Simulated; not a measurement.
# C₂H₇NSSi: geometry optimisation

Aim: relax C₂H₇NSSi at this level.

Method: RKS PBE0-D4/def2-SVP; program: unnamed code.

### 1 Starting geometry

SMILES `[SiH3]N1CSC1`, 12 atoms, charge 0, spin multiplicity 1.

Atoms are counted from 1 here; the program's logs count them from 0.

Bond lengths: Si1–N2 1.748 Å, Si1–H6 1.505 Å, Si1–H7 1.505 Å, Si1–H8 1.513 Å, N2–C3 1.457 Å, N2–C5 1.457 Å, C3–S4 1.857 Å, C3–H9 1.116 Å, C3–H10 1.114 Å, S4–C5 1.858 Å, C5–H11 1.116 Å, C5–H12 1.114 Å. Angles: N2–Si1–H6 107.2°, N2–Si1–H7 107.2°, N2–Si1–H8 115.4°, H6–Si1–H7 111.5°, H6–Si1–H8 107.8°, H7–Si1–H8 107.8°, Si1–N2–C3 129.0°, Si1–N2–C5 129.0°, C3–N2–C5 101.2°, N2–C3–S4 91.8°, N2–C3–H9 115.6°, N2–C3–H10 114.7°, S4–C3–H9 111.9°, S4–C3–H10 113.5°, H9–C3–H10 108.6°, C3–S4–C5 74.6°, N2–C5–S4 91.8°, N2–C5–H11 115.6° and more.

Coordinates:

```mol
C2H7NSSi
  3D, bonds by distance, orders not assigned

 12 12  0  0  0  0  0  0  0  0999 V2000
   -1.3686    0.1928    0.9489 Si  0  0
    0.0343    0.0514   -0.0834 N   0  0
    1.3662    0.6143    0.0976 C   0  0
    1.9996   -0.2399   -1.4254 S   0  0
    0.2579   -0.8477   -1.2083 C   0  0
   -1.3598    1.5837    1.5246 H   0  0
   -2.5800   -0.0402    0.0864 H   0  0
   -1.4274   -0.7841    2.1028 H   0  0
    1.9085    0.2837    1.0156 H   0  0
    1.4143    1.7260    0.0366 H   0  0
    0.2248   -1.9374   -0.9686 H   0  0
   -0.3928   -0.6578   -2.0928 H   0  0
  1  2  8  0
  1  6  8  0
  1  7  8  0
  1  8  8  0
  2  3  8  0
  2  5  8  0
  3  4  8  0
  3  9  8  0
  3 10  8  0
  4  5  8  0
  5 11  8  0
  5 12  8  0
M  END
```

### 2 Relaxation

input.yaml reads:

```yaml
crystal:
  periodic: [false, false, false]
  atoms:
    - { symbol: Si, position_ang: [-1.368582, 0.192785, 0.948944] }
    - { symbol: "N", position_ang: [0.0343, 0.051354, -0.083383] }
    - { symbol: C, position_ang: [1.366205, 0.614276, 0.097603] }
    - { symbol: S, position_ang: [1.999641, -0.239852, -1.425352] }
    - { symbol: C, position_ang: [0.257863, -0.847695, -1.208292] }
    - { symbol: H, position_ang: [-1.359839, 1.583722, 1.524573] }
    - { symbol: H, position_ang: [-2.58005, -0.040234, 0.086386] }
    - { symbol: H, position_ang: [-1.427351, -0.784133, 2.102752] }
    - { symbol: H, position_ang: [1.908523, 0.283735, 1.015609] }
    - { symbol: H, position_ang: [1.414298, 1.725954, 0.03657] }
    - { symbol: H, position_ang: [0.224763, -1.937414, -0.96858] }
    - { symbol: H, position_ang: [-0.39277, -0.657798, -2.09283] }
basis:
  gaussian: { orbitals: def2-SVP }
hamiltonian:
  xc: pbe0
  dispersion: d4
output:
  forces: true
relax:
  f_tol: 0.003
  max_steps: 120
```

Command:

```
> dft run input.yaml --threads 1 --pin off --max-ram 2560MiB --backend cpu --events-out ev --progress --plain --runs-dir out
```

Output:

```text
Warning: RAYON_NUM_THREADS=1 ignored (pool sized by the plan → 1); use --threads N
The last accepted step is kept in <dir> (removed where the run ends without a failure and the disk answers)
Engine: dft, aarch64-unknown-linux-gnu
Functional definition: PBE0
  parameter a = 0.25
  parameter kappa = 0.804
  parameter beta = 0.06672455060314922
  exchange = (1 - a)*pbe_x(kappa = kappa, mu = beta*pi^2/3) + a*exact_x
  correlation = pbe_c(beta = beta)
1227 factors; integrals over basis functions are off by at most 4.3e-4 eV
mean field evaluation 1: about -22366.0358 eV, gradient 4.2e1 eV
mean field evaluation 2: about -22359.7775 eV, gradient 6.6e1 eV
mean field evaluation 4: about -22370.1520 eV, gradient 1.8e0 eV
mean field evaluation 8: about -22370.1884 eV, gradient 3.1e-2 eV
mean field -22370.18839467 eV, -822.0892604457 hartree, gradient 6.5e-5 eV, S^2 0.000000; 0 other end points of the search recorded, 0 dependent functions left out
the calculation of the forces begins
reference -22370.18842214 eV, -822.0892614554 hartree; 28, 28 occupied and 85, 85 virtual orbitals, 1227 factors
relax step   1: F+E_penalty+E_count = -22370.44504301 eV  Δ(F+E_penalty+E_count) = +0.000e0 eV  max|allowed force component| = 4.769e-1 eV/Å  Δτ_max = 0.0000 Å  (25 SCF iters, accepted)
these checks for a lower state are left out or cut short: starts, cluster_reference, orbital_swaps, neighbouring_geometries, increment
1227 factors; integrals over basis functions are off by at most 4.1e-4 eV
mean field evaluation 16: about -22370.1782 eV, gradient 2.4e-3 eV
mean field -22370.20751484 eV, -822.0899630992 hartree, gradient 8.8e-6 eV, S^2 0.000000; 0 other end points of the search recorded, 0 dependent functions left out
the calculation of the forces begins
reference -22370.20754223 eV, -822.0899641058 hartree; 28, 28 occupied and 85, 85 virtual orbitals, 1227 factors
relax step   2: F+E_penalty+E_count = -22370.46502914 eV  Δ(F+E_penalty+E_count) = -1.999e-2 eV  max|allowed force component| = 2.243e-1 eV/Å  Δτ_max = 0.0203 Å  (31 SCF iters, accepted)
these checks for a lower state are left out or cut short: starts, cluster_reference, orbital_swaps, neighbouring_geometries, increment
1227 factors; integrals over basis functions are off by at most 4.0e-4 eV
mean field -22370.21015559 eV, -822.0900601448 hartree, gradient 8.6e-6 eV, S^2 0.000000; 0 other end points of the search recorded, 0 dependent functions left out
the calculation of the forces begins
reference -22370.21018294 eV, -822.0900611499 hartree; 28, 28 occupied and 85, 85 virtual orbitals, 1227 factors
relax step   3: F+E_penalty+E_count = -22370.46817499 eV  Δ(F+E_penalty+E_count) = -3.146e-3 eV  max|allowed force component| = 4.011e-2 eV/Å  Δτ_max = 0.0123 Å  (30 SCF iters, accepted)
these checks for a lower state are left out or cut short: starts, cluster_reference, orbital_swaps, neighbouring_geometries, increment
1227 factors; integrals over basis functions are off by at most 4.1e-4 eV
mean field evaluation 32: about -22370.2104 eV, gradient 2.3e-5 eV
mean field -22370.21037125 eV, -822.0900680704 hartree, gradient 8.0e-6 eV, S^2 0.000000; 0 other end points of the search recorded, 0 dependent functions left out
the calculation of the forces begins
reference -22370.21039865 eV, -822.0900690772 hartree; 28, 28 occupied and 85, 85 virtual orbitals, 1227 factors
relax step   4: F+E_penalty+E_count = -22370.46841195 eV  Δ(F+E_penalty+E_count) = -2.370e-4 eV  max|allowed force component| = 3.186e-2 eV/Å  Δτ_max = 0.0219 Å  (28 SCF iters, accepted)
these checks for a lower state are left out or cut short: starts, cluster_reference, orbital_swaps, neighbouring_geometries, increment
1227 factors; integrals over basis functions are off by at most 4.1e-4 eV
mean field -22370.21042958 eV, -822.0900702138 hartree, gradient 1.2e-5 eV, S^2 0.000000; 0 other end points of the search recorded, 0 dependent functions left out
the calculation of the forces begins
reference -22370.21045696 eV, -822.0900712201 hartree; 28, 28 occupied and 85, 85 virtual orbitals, 1227 factors
relax step   5: F+E_penalty+E_count = -22370.46854060 eV  Δ(F+E_penalty+E_count) = -1.287e-4 eV  max|allowed force component| = 2.494e-2 eV/Å  Δτ_max = 0.0094 Å  (24 SCF iters, accepted)
these checks for a lower state are left out or cut short: starts, cluster_reference, orbital_swaps, neighbouring_geometries, increment
1227 factors; integrals over basis functions are off by at most 4.1e-4 eV
mean field -22370.21051864 eV, -822.0900734866 hartree, gradient 1.2e-5 eV, S^2 0.000000; 0 other end points of the search recorded, 0 dependent functions left out
the calculation of the forces begins
reference -22370.21054601 eV, -822.0900744925 hartree; 28, 28 occupied and 85, 85 virtual orbitals, 1227 factors
relax step   6: F+E_penalty+E_count = -22370.46862030 eV  Δ(F+E_penalty+E_count) = -7.970e-5 eV  max|allowed force component| = 1.034e-2 eV/Å  Δτ_max = 0.0097 Å  (24 SCF iters, accepted)
these checks for a lower state are left out or cut short: starts, cluster_reference, orbital_swaps, neighbouring_geometries, increment
1227 factors; integrals over basis functions are off by at most 4.1e-4 eV
mean field -22370.21054953 eV, -822.0900746217 hartree, gradient 1.0e-5 eV, S^2 0.000000; 0 other end points of the search recorded, 0 dependent functions left out
the calculation of the forces begins
reference -22370.21057688 eV, -822.0900756271 hartree; 28, 28 occupied and 85, 85 virtual orbitals, 1227 factors
relax step   7: F+E_penalty+E_count = -22370.46866000 eV  Δ(F+E_penalty+E_count) = -3.970e-5 eV  max|allowed force component| = 2.164e-3 eV/Å  Δτ_max = 0.0062 Å  (24 SCF iters, accepted)
these checks for a lower state are left out or cut short: starts, cluster_reference, orbital_swaps, neighbouring_geometries, increment
1227 factors; integrals over basis functions are off by at most 4.1e-4 eV
mean field -22370.21054032 eV, -822.0900742834 hartree, gradient 1.2e-5 eV, S^2 0.000000; 0 other end points of the search recorded, 0 dependent functions left out
the calculation of the forces begins
reference -22370.21056767 eV, -822.0900752884 hartree; 28, 28 occupied and 85, 85 virtual orbitals, 1227 factors
relax step   8: F+E_penalty+E_count = -22370.46866759 eV  Δ(F+E_penalty+E_count) = -7.595e-6 eV  max|allowed force component| = 1.308e-3 eV/Å  Δτ_max = 0.0054 Å  (24 SCF iters, accepted)
1227 factors; integrals over basis functions are off by at most 4.1e-4 eV
mean field evaluation 64: about -22370.1177 eV, gradient 5.3e0 eV
mean field -22370.21054032 eV, -822.0900742834 hartree, gradient 1.2e-5 eV, S^2 0.000000; 1 other end points of the search recorded, 0 dependent functions left out
the calculation of the forces begins
reference -22370.21056767 eV, -822.0900752884 hartree; 28, 28 occupied and 85, 85 virtual orbitals, 1227 factors
Total energy: -22370.46869494 eV, -822.0995612907 hartree
Atom 0 at    -1.355970     0.187226     0.944230 Å, force    -0.001080     0.000316     0.000489 eV/Å
Atom 1 at     0.029935     0.063324    -0.093240 Å, force     0.001308    -0.000718    -0.000319 eV/Å
Atom 2 at     1.355982     0.615606     0.092588 Å, force    -0.000638     0.000513    -0.000744 eV/Å
Atom 3 at     2.000025    -0.285719    -1.374183 Å, force    -0.000371    -0.000424     0.000788 eV/Å
Atom 4 at     0.255207    -0.838306    -1.204228 Å, force    -0.000216     0.001081    -0.000162 eV/Å
Atom 5 at    -1.358948     1.560634     1.532366 Å, force    -0.000037    -0.000211    -0.000286 eV/Å
Atom 6 at    -2.570176    -0.044269     0.105050 Å, force     0.000172     0.000282     0.000125 eV/Å
Atom 7 at    -1.383317    -0.798537     2.076095 Å, force     0.000281    -0.000255    -0.000037 eV/Å
Atom 8 at     1.868640     0.315366     1.026056 Å, force    -0.000057    -0.000066    -0.000486 eV/Å
Atom 9 at     1.415333     1.714445    -0.008096 Å, force     0.000090    -0.000540     0.000245 eV/Å
Atom 10 at     0.179456    -1.915741    -0.964002 Å, force     0.000299     0.000372    -0.000047 eV/Å
Atom 11 at    -0.359167    -0.629329    -2.098639 Å, force     0.000249    -0.000351     0.000433 eV/Å
Dipole moment:    -0.144345     0.008298     0.113142 e Å
```

Wall time 58 s (1 thread of Arm Neoverse V1, shared host); peak memory 0.26 GiB.

Step by step:

```
step  energy from step 1 (eV)  largest force component (eV/Å)
   1                   0.0000                          0.4769
   2                  -0.0200                          0.2243
   3                  -0.0231                          0.0401
   4                  -0.0234                          0.0319
   5                  -0.0235                          0.0249
   6                  -0.0236                          0.0103
   7                  -0.0236                          0.0022
   8                  -0.0236                          0.0013
```

Bonds that changed most:

```
  bond  before (Å)  after (Å)  change (Å)
 S4–C5       1.858      1.838      -0.019
 C3–S4       1.857      1.838      -0.019
Si1–N2       1.748      1.736      -0.012
Si1–H8       1.513      1.501      -0.012
Si1–H6       1.505      1.494      -0.011
Si1–H7       1.505      1.494      -0.011
 C3–H9       1.116      1.106      -0.010
C5–H11       1.116      1.106      -0.010
```

### 3 Outcome

| quantity | value |
| --- | --- |
| energy gained | 0.0236 eV |
| root mean square move | 0.039 Å |
| dipole moment | 0.88 D |

What this shows: Bond lengths: Si1–N2 1.736 Å, Si1–H6 1.494 Å, Si1–H7 1.494 Å, Si1–H8 1.501 Å, N2–C3 1.448 Å, N2–C5 1.448 Å, C3–S4 1.838 Å, C3–H9 1.106 Å, C3–H10 1.105 Å, S4–C5 1.838 Å, C5–H11 1.106 Å, C5–H12 1.105 Å. Angles: N2–Si1–H6 107.6°, N2–Si1–H7 107.6°, N2–Si1–H8 114.7°, H6–Si1–H7 111.2°, H6–Si1–H8 107.9°, H7–Si1–H8 107.9°, Si1–N2–C3 128.8°, Si1–N2–C5 128.8°, C3–N2–C5 101.1°, N2–C3–S4 91.8°, N2–C3–H9 115.4°, N2–C3–H10 114.6°, S4–C3–H9 112.2°, S4–C3–H10 113.3°, H9–C3–H10 108.8°, C3–S4–C5 75.0°, N2–C5–S4 91.8°, N2–C5–H11 115.4° and more. No frequencies were computed here.
